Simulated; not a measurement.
# La2N2O: a closer look at a trial structure

This session takes a relaxed cell of La2N2O and sets out to compute bands, density of states and charges, tighten the relaxation and compute its phonons.

Program: an electronic-structure code. Level of theory: DFT PBE, scalar-relativistic, plane waves, PAW. These are calculated values, not measurements.

1 further run of the same task is left out (set aside as unsound or not needed).

## (1) The system as given

It takes space group C2/m (No. 12, monoclinic). The conventional cell has a = 7.321 Å, b = 3.629 Å, c = 7.061 Å, α = 90.00°, β = 120.46°, γ = 90.00°. Around La (site symmetry m) lie 5 N at 2.37 to 2.69 Å and 2 O at 2.57 Å. N (site symmetry m) has 1 N at 1.41 Å as nearest neighbours. O (site symmetry 2/m) is surrounded by 4 La at 2.57 Å.

As a file:

```cif
data_structure
_symmetry_space_group_name_H-M 'P 1'
_symmetry_Int_Tables_number 1
_cell_length_a 4.0855
_cell_length_b 4.0855
_cell_length_c 7.0613
_cell_angle_alpha 117.016
_cell_angle_beta 117.016
_cell_angle_gamma 52.736
_cell_volume 80.85
loop_
_atom_site_label
_atom_site_type_symbol
_atom_site_fract_x
_atom_site_fract_y
_atom_site_fract_z
_atom_site_occupancy
La1 La 0.25071 0.25071 0.73887 1
La2 La 0.74929 0.74929 0.26113 1
N1 N 0.53247 0.53247 0.42162 1
N2 N 0.46753 0.46753 0.57838 1
O1 O 0.00000 0.00000 0.00000 1
```

The cell was relaxed beforehand at this level, from a database cell with other species swapped in; it is a trial structure. At a tolerance of 0.05 Å it has space group C2/m (No. 12); it has 16.17 Å³/atom, an uncorrected energy of -1.78 eV/atom over the elements.

## (2) Static run: bands, density of states and charges

input.yaml

```yaml
crystal:
  lattice:
    - [3.660461253, -1.8145284187, -0.005450087]
    - [3.660461253, 1.8145284187, -0.005450087]
    - [-3.5708697622, 0.0, 6.0918421223]
  atoms:
    - { symbol: La, position: [0.2507099773, 0.2507099773, 0.738872017] }
    - { symbol: La, position: [0.7492900227, 0.7492900227, 0.261127983] }
    - { symbol: "N", position: [0.5324661959, 0.5324661959, 0.4216228501] }
    - { symbol: "N", position: [0.4675338041, 0.4675338041, 0.5783771499] }
    - { symbol: O, position: [0.0, 0.0, 0.0] }
basis:
  ecutwfc: 420
kpoints:
  mp_grid: { grid: [12, 12, 6] }
  band_path:
    path:
      - [[0.0, 0.0, 0.0], [-0.33268442, 0.33268442, 0.0]]
      - [[-0.66731558, -0.33268442, 0.0], [-0.5, -0.5, 0.0], [0.0, 0.0, 0.0], [-0.5, -0.5, 0.5], [-0.71077646, -0.28922354, 0.5]]
      - [[-0.28922354, 0.28922354, 0.5], [0.0, 0.0, 0.5], [0.0, 0.0, 0.0]]
      - [[-0.5, 0.0, 0.5], [0.0, 0.0, 0.0], [-0.5, 0.0, 0.0]]
    npoints: 14
hamiltonian:
  xc: pbe
scf:
  occupations: { method: gaussian, width: 0.1 }
  n_extra_bands: 12
output:
  forces: true
  stress: true
  eigenvalues: true
  populations: true
  dos: { projected: true, de: 0.02, nscf_kmesh: { grid: [15, 15, 8] } }
  bader: true
  write_density: true
  write_potential: true
  elf: true
  volumetric_format: npy
```

The run is started by

```sh
$ dft run input.yaml --threads 1 --pin off --max-ram 2560MiB --backend cpu --events-out ev --progress --plain --runs-dir out
```

The program printed:

```text
Warning: RAYON_NUM_THREADS=1 ignored (pool sized by the plan → 1); use --threads N
La: projections on atomic orbitals take those of the free atom [Kr 4d10] 4f0 5s2 5p6 5d1 6s2, of charge +0.00 (hamiltonian.pseudopotentials.projection_atoms); the dataset's partial waves leave at most 1.9e-5 of an orbital's norm unspanned inside its sphere
scf.n_extra_bands = 12 over 19 filled bands (N_el = 38.0): the run solves 31 bands
Engine: dft, x86_64-unknown-linux-gnu
Pseudopotentials: kind: paw
Pseudopotential: La, paw, valence charge 11, recommended cutoff 420 eV (normal), La.paw
Pseudopotential: N, paw, valence charge 5, recommended cutoff 420 eV (normal), N.paw
Pseudopotential: O, paw, valence charge 6, recommended cutoff 420 eV (normal), O.paw
Functional definition: PBE
  parameter kappa = 0.804
  parameter beta = 0.06672455060314922
  exchange = pbe_x(kappa = kappa, mu = beta*pi^2/3)
  correlation = pbe_c(beta = beta)
Crystal: 5 atoms, lattice volume = 80.854 Å³
Basis set: ecut = 420 eV, 1565 PW (Γ), exchange–correlation on 60×60×96 points (8 copies of the dense FFT grid, shifted against one another)
Bands: 31, of which v1, the nominal top of the filled ones, is band 19 counted from 1 (18 counted from 0)
Symmetry: 4 space group operations
Space group: C2/m (ITA 12), of the structure as read, at distance tolerance 4.3e-5 Å
k-points: 242 of 864
Non-local potential: La, projectors of the file, l = 0: 3, l = 1: 2, l = 2: 2, l = 3: 3
Non-local potential: N, projectors of the file, l = 0: 2, l = 1: 2, l = 2: 1
Non-local potential: O, projectors of the file, l = 0: 2, l = 1: 2, l = 2: 1
PAW form: soft (Blöchl's): semilocal exchange-correlation on the pseudo side does not see the compensation charge
PAW one-centre angular grid: La, 590 points (default); XC on 64 Gauss nodes
PAW one-centre angular grid: N, 110 points (default); XC on 64 Gauss nodes
PAW one-centre angular grid: O, 110 points (default); XC on 64 Gauss nodes
Initial density: superposition of atomic densities (neutral atoms: chi_scale 0, normalization atom), corrected by the library's trained network
Initial wavefunctions: pseudopotential atomic-orbital guess
Functional: x = pbe(κ = 0.804, μ = 0.2195149727645171), c = pbe(β = 0.06672455060314922)
SCF iter   1: F=—  HF=-13842.086524 eV  |F-HF|=—  |Δ(HF+E_count)|=         —  Δρ=5.75e-3  dr2=1.95e-2  ethr=1.77e-3  ⟨swp⟩=4.2  Hψ=30224  notcnv=0
preconditioner: auto → Kerker (q_TF=auto, 2.406 Å⁻¹)  [metal: Δε(μ)=0.005 eV  Ē_g=12.745 eV  σ=0.100 eV  W_gap=0.03  n_scr=18 (ndim 8)  ℏωp=24.1 eV  f_vac=0.000  D(μ)=0.27/eV (n_scr^D=0)]
SCF iter   2: F=—  HF=-13842.086636 eV  |F-HF|=—  |Δ(HF+E_count)|=   1.12e-4  Δρ=3.20e-3  dr2=4.96e-3  ethr=5.13e-5  ⟨swp⟩=2.4  Hψ=12435  notcnv=0
SCF iter   3: F=—  HF=-13842.087876 eV  |F-HF|=—  |Δ(HF+E_count)|=   1.24e-3  Δρ=1.48e-3  dr2=1.97e-3  ethr=1.31e-5  ⟨swp⟩=2.9  Hψ=10821  notcnv=0
SCF iter   4: F=—  HF=-13842.087921 eV  |F-HF|=—  |Δ(HF+E_count)|=   4.51e-5  Δρ=3.95e-4  dr2=1.85e-4  ethr=5.19e-6  ⟨swp⟩=2.0  Hψ=9509  notcnv=0
SCF iter   5: F=—  HF=-13842.087976 eV  |F-HF|=—  |Δ(HF+E_count)|=   5.42e-5  Δρ=2.77e-4  dr2=6.04e-5  ethr=4.86e-7  ⟨swp⟩=2.0  Hψ=7867  notcnv=0
SCF iter   6: F=—  HF=-13842.087990 eV  |F-HF|=—  |Δ(HF+E_count)|=   1.39e-5  Δρ=6.21e-5  dr2=9.89e-6  ethr=1.59e-7  ⟨swp⟩=2.0  Hψ=10553  notcnv=0  defer=70
SCF iter   7: F=—  HF=-13842.087990 eV  |F-HF|=—  |Δ(HF+E_count)|=   3.33e-7  Δρ=2.10e-5  dr2=1.11e-6  ethr=2.60e-8  ⟨swp⟩=2.1  Hψ=9440  notcnv=0  defer=82
SCF iter   8: F=-13842.087990 eV  HF=-13842.087990 eV  |F-HF|=9.99e-9  |Δ(HF+E_count)|=   5.93e-8  Δρ=6.43e-6  dr2=6.72e-8  ethr=2.63e-10  ⟨swp⟩=12.1  Hψ=53885  notcnv=0
SCF 1 converged in 8 iterations: F = -13842.087990 eV  dr2 = 6.72e-8
NSCF: frozen V_eff on 130 k-points
NSCF: frozen V_eff on 488 k-points
SCF converged after 8 iterations
Free energy (F): -13842.087990 eV
Harris-Foulkes:  -13842.087990 eV  (|F-HF|=9.99e-9)
Internal energy: -13842.086473 eV  (E = F + TS)
E sigma→0 (E₀):  -13842.087231 eV
Entropy (-TS):   -0.001517 eV (-0.303 meV/atom)
Fermi energy:    12.562634 eV
--- Per-component energies (eV) ---
  E_band       = 6.036512
  E_kinetic    = 822.217996
  E_local      = -1284.499707  (includes V_loc(G=0)·N_el)
  E_nonlocal   = 333.711000
  E_hartree    = 441.054726
  E_xc         = -474.713893
  E_vxc        = -544.807185  (∫ρ·V_xc dr)
  E_paw        = -11246.935740  (= ΣΔE_a)
  E_vpaw       = -202.696370  (= ΣTr[D̂ρ^β])
  E_aug_tail   = 0.002570  (compensation charges beyond the density's cutoff)
  E_ewald      = -2432.923424
  E_smearing   = -0.001517  (= −TS)
  E_closure    = 0.000000  (closes the sum)
  Σ components = -13842.087990   (vs F -13842.087990, Δ=0.00e0)
--- Forces (eV/Å), atoms counted from 1 ---
  atom   1  La    -0.00010528     0.00000000     0.00165919
  atom   2  La     0.00010528    -0.00000000    -0.00165919
  atom   3  N     -0.00130437     0.00000000     0.00121715
  atom   4  N      0.00130437    -0.00000000    -0.00121715
  atom   5  O      0.00000000     0.00000000     0.00000000
  max |Σ_I F_I| component: 2.17e-19 eV/Å
--- Stress (GPa, compression-positive) ---
       -0.002169      -0.000000       0.023731
       -0.000000       0.019929       0.000000
        0.023732       0.000000      -0.010244
  P = ⅓ Tr σ = 0.0025 GPa (0.025 kbar)
--- Band table (eV; the first three rows and the last of 242) ---
  k-point 0: bands = ["-19.7243", "-19.4706", "-7.2565", "-5.5491", "-3.4123", "-3.0635", "-2.9525", "-2.8897", "-2.8256", "-2.1595", "1.6998", "6.7429", "6.8201", "6.9586", "8.9970", "9.2430", "9.2450", "11.1559", "11.2991", "13.1329", "14.6501", "14.7654", "15.0012", "15.1186", "15.2530", "15.3413", "15.5814", "15.6291", "15.6393", "15.6679", "15.6998"]
  k-point 1: bands = ["-19.7099", "-19.4862", "-7.2033", "-5.6372", "-3.3954", "-3.0804", "-2.9446", "-2.8347", "-2.8231", "-2.1939", "1.6997", "6.7338", "6.9004", "7.0181", "9.0253", "9.1201", "9.1371", "11.1806", "11.2619", "13.2643", "14.4353", "14.7709", "14.9502", "15.1530", "15.2471", "15.4063", "15.5902", "15.6216", "15.6534", "15.6748", "15.6973"]
  k-point 2: bands = ["-19.6725", "-19.5262", "-7.0786", "-5.8268", "-3.3537", "-3.1235", "-2.9225", "-2.8590", "-2.6651", "-2.2911", "1.6995", "6.7280", "7.0740", "7.1548", "8.8035", "8.9123", "9.1355", "11.1963", "11.2289", "13.6038", "14.1157", "14.5977", "14.8127", "15.2339", "15.2901", "15.4737", "15.5773", "15.6211", "15.6702", "15.6929", "15.7035"]
  k-point 241: bands = ["-19.5301", "-19.5204", "-7.2610", "-5.9814", "-4.3719", "-3.5184", "-3.1177", "-2.9463", "-2.5919", "-2.5049", "3.1805", "7.2681", "7.5742", "7.8938", "8.6341", "8.8592", "8.9586", "12.2047", "12.6025", "13.4641", "13.8125", "14.9526", "15.2668", "15.2952", "15.3440", "15.4059", "15.4385", "15.4741", "15.4900", "15.7436", "15.7461"]
--- Löwdin populations: 5 sites ---
  site symbol       q [e]
     0     La     10.2965
     1     La     10.2965
     2      N      5.3397
     3      N      5.3397
     4      O      6.6284
  spilling = 0.002612 (of n_electrons = 38.000000)
--- Bader charges: 5 sites ---
  site symbol  charge [e]  shift [e]
     0     La      1.8063     0.0001
     1     La      1.8063     0.0001
     2      N     -1.1125     0.0001
     3      N     -1.1125     0.0001
     4      O     -1.3875     0.0000
  estimated error of the sums over rays = 4.8e-4 e
```

It took 70 s on 1 thread of Intel Xeon 6975P-C (Granite Rapids), shared host; peak memory 1 GiB.

By site:

```csv
atom,Löwdin electrons,Bader charge (e),Bader volume (Å³)
La1,10.30,+1.81,19.8
La2,10.30,+1.81,19.8
N3,5.34,-1.11,12.5
N4,5.34,-1.11,12.5
O5,6.63,-1.39,16.2
```

bands.tsv at the labelled points (eV, zero at the Fermi level; the bands nearest the Fermi level):

```tsv
point	band 16	band 17	band 18	band 19	band 20	band 21	band 22	band 23
Γ	-3.32	-3.32	-1.41	-1.26	0.57	2.09	2.20	2.44
C	-3.44	-3.31	-1.39	-1.30	1.51	2.30	2.51	2.62
C2	-3.44	-3.31	-1.39	-1.30	1.51	2.30	2.51	2.62
Y2	-3.31	-3.29	-1.22	0.01	0.22	2.17	2.49	2.75
Γ	-3.32	-3.32	-1.41	-1.26	0.57	2.09	2.20	2.44
M2	-3.70	-3.60	-0.36	0.04	0.90	1.25	2.39	2.70
D	-3.54	-3.42	-1.76	-1.36	2.17	2.24	2.38	2.53
D2	-3.54	-3.42	-1.76	-1.36	2.17	2.24	2.38	2.53
A	-3.77	-3.38	-1.40	-1.31	1.27	1.47	1.86	2.12
Γ	-3.32	-3.32	-1.41	-1.26	0.57	2.09	2.20	2.44
L2	-3.01	-2.93	-2.85	-0.50	2.23	2.37	2.46	2.58
Γ	-3.32	-3.32	-1.41	-1.26	0.57	2.09	2.20	2.44
V2	-3.53	-3.40	-2.19	-0.52	1.20	2.19	2.56	2.62
```

Counts of states by energy window (eV from the Fermi level), total and by projection:

| from | to | total | La 5d | La 4f | N 2p | O 2p |
| --- | --- | --- | --- | --- | --- | --- |
| -8 | -7 | 0.00 | 0.00 | 0.00 | 0.00 | 0.00 |
| -7 | -6 | 0.00 | 0.00 | 0.00 | 0.00 | 0.00 |
| -6 | -5 | 4.79 | 0.74 | 0.07 | 3.09 | 0.33 |
| -5 | -4 | 1.21 | 0.16 | 0.02 | 0.83 | 0.04 |
| -4 | -3 | 5.99 | 0.73 | 0.15 | 0.52 | 4.20 |
| -3 | -2 | 0.69 | 0.27 | 0.03 | 0.30 | 0.07 |
| -2 | -1 | 1.85 | 0.56 | 0.14 | 1.01 | 0.10 |
| -1 | 0 | 1.48 | 0.28 | 0.20 | 0.94 | 0.03 |
| 0 | 1 | 0.67 | 0.46 | 0.10 | 0.08 | 0.01 |
| 1 | 2 | 1.69 | 0.82 | 0.71 | 0.05 | 0.03 |

The solved bands begin to run out at 3.0 eV, so nothing above is shown.

A further 22 or so states lie below the table's range.

Axes a, b and c in the maps are those of this run's conventional cell (a, b, c = 7.321, 3.629, 7.061 Å).

Density in a lattice plane of the grid's cell (edges 7.32 and 7.06 Å, at 0.000 of the third edge), which holds La and N and O.

Ten even steps from '0' (0.04 e/Å³) to '9' (7.59 e/Å³):
```
620000000000000000000136
100000001000000000000012
000001121100000000000000
000012222100000000000000
000121112100000000000000
000121121000110000000000
000122210012321000000000
000111100134421000000000
000000000244321000000000
000000000122222100000000
000000000012344200000000
000000000012443100111100
000000000012321001222100
000000000001100012112100
000000000000000121112100
000000000000000122221000
000000000000000112110000
121000000000000010000000
663100000000000000000002
972000000000000000000027
```
Columns run along the first of these edges and rows up along the second, over one cell in 24 and 20 even steps from the bottom left corner. Atoms in the plane (fractional): La at (0.25, 0.74), La at (0.75, 0.26), N at (0.53, 0.42), N at (0.47, 0.58), O at (0.00, 0.00).

ELF in the same plane.

Values, 12 rows by 12 columns:
```
0.82 0.58 0.06 0.62 0.76 0.42 0.05 0.04 0.04 0.09 0.57 0.83
0.42 0.05 0.72 0.84 0.77 0.78 0.06 0.18 0.16 0.07 0.31 0.62
0.03 0.38 0.75 0.00 0.69 0.37 0.40 0.75 0.30 0.03 0.06 0.08
0.06 0.70 0.71 0.56 0.61 0.49 0.81 0.83 0.18 0.03 0.04 0.06
0.05 0.55 0.83 0.50 0.43 0.66 0.19 0.54 0.38 0.22 0.07 0.08
0.02 0.09 0.11 0.18 0.83 0.64 0.84 0.64 0.83 0.18 0.11 0.09
0.05 0.08 0.07 0.22 0.38 0.54 0.19 0.66 0.43 0.50 0.83 0.55
0.06 0.06 0.04 0.03 0.18 0.83 0.81 0.49 0.61 0.56 0.71 0.70
0.03 0.08 0.06 0.03 0.30 0.75 0.40 0.37 0.69 0.00 0.75 0.38
0.42 0.62 0.31 0.07 0.16 0.18 0.06 0.78 0.77 0.84 0.72 0.05
0.82 0.83 0.57 0.09 0.04 0.04 0.05 0.42 0.76 0.62 0.06 0.58
0.23 0.81 0.42 0.04 0.07 0.05 0.03 0.05 0.07 0.04 0.42 0.81
```
Columns run along the first of these edges and rows up along the second, over one cell in 12 and 12 even steps from the bottom left corner. Atoms in the plane (fractional): La at (0.25, 0.74), La at (0.75, 0.26), N at (0.53, 0.42), N at (0.47, 0.58), O at (0.00, 0.00).

Both are smooth fields of the valence electrons: close to the nuclei they are not physical.

Maxima of ELF outside the ion cores: 0.88 beside N, off the lines to its neighbours, 0.7 Å from N; 0.84 on the N–N line, 0.7 Å from N; 0.83 in the shell around O, 0.6 Å from O.

## (3) A further run, with the input changed

input.yaml

```yaml
crystal:
  lattice:
    - [3.660461253, -1.8145284187, -0.005450087]
    - [3.660461253, 1.8145284187, -0.005450087]
    - [-3.5708697622, 0.0, 6.0918421223]
  atoms:
    - { symbol: La, position: [0.2507099773, 0.2507099773, 0.738872017] }
    - { symbol: La, position: [0.7492900227, 0.7492900227, 0.261127983] }
    - { symbol: "N", position: [0.5324661959, 0.5324661959, 0.4216228501] }
    - { symbol: "N", position: [0.4675338041, 0.4675338041, 0.5783771499] }
    - { symbol: O, position: [0.0, 0.0, 0.0] }
basis:
  ecutwfc: 420
kpoints:
  mp_grid: { grid: [12, 11, 7] }
hamiltonian:
  xc: pbe
scf:
  occupations: { method: gaussian, width: 0.1 }
  max_iter: 50
output:
  forces: true
  eigenvalues: true
  stress: true
```

The run is started by

```sh
$ dft run input.yaml --threads 1 --pin off --max-ram 2560MiB --backend cpu --events-out ev --progress --plain --runs-dir out
```

The program printed (excerpt; [...] marks lines left out):

```text
Warning: crystal.symmetry: narrowed to the stabiliser of the k-point mesh — unitary ops 4 → 2; excluded 2 operations that carry a point of the 12×11×7 mesh (shift [0, 0, 0]) off the mesh (the run samples exactly the mesh kpoints.mp_grid names, as under crystal.symmetry.detect: false, and [...]
Warning: RAYON_NUM_THREADS=1 ignored (pool sized by the plan → 1); use --threads N
[...]
[... 3 set-up lines as earlier in the session ...]
[...]
Fermi energy:    12.570329 eV
[...]
--- Forces (eV/Å), atoms counted from 1 ---
  atom   1  La    -0.00077075     0.00009085     0.00134885
  atom   2  La     0.00077075    -0.00009085    -0.00134885
  atom   3  N     -0.00142498    -0.00022094     0.00011935
  atom   4  N      0.00142498     0.00022094    -0.00011935
  atom   5  O      0.00000000     0.00000000     0.00000000
[...]
--- Stress (GPa, compression-positive) ---
       -0.000314      -0.006411       0.020605
       -0.006411       0.021432       0.001971
        0.020605       0.001971      -0.009523
  P = ⅓ Tr σ = 0.0039 GPa (0.039 kbar)
--- Band table (eV; the first three rows and the last of 463) ---
[... band rows left out ...]
[...]
```

It took 30 s on 1 thread of Intel Xeon 6975P-C (Granite Rapids), shared host; peak memory 0.91 GiB.

## (4) Checking the result

The program finished normally, with warnings (symmetry narrowed by mesh). Its log warns: «crystal.symmetry: narrowed to the stabiliser of the k-point mesh — unitary ops 4 → 2; excluded 2 operations that carry a point of the 12×11×7 mesh (shift [0, 0 ...»

The suspect setting: kpoints.mp_grid.grid is [12, 11, 7]. The risk: uneven k-mesh. Here it did no harm, as the sound run's energy shows (within 1 meV an atom).

To undo it: set kpoints.mp_grid.grid to [12, 12, 6].

| run | ending | energy change | pressure (GPa) | gap (eV) | force (eV/Å) | cycles | time |
| --- | --- | --- | --- | --- | --- | --- | --- |
| step 2 | converged | 0 | 0.0 | 0.00 | 0.00 | 8 | 70 s |
| altered | converged | 0.0 meV/atom | 0.0 | 0.00 | 0.00 | 8 | 30 s |

Changing the k-point mesh hardly moves the energy: 0.0 meV/atom.

[end of part 1 of 3]
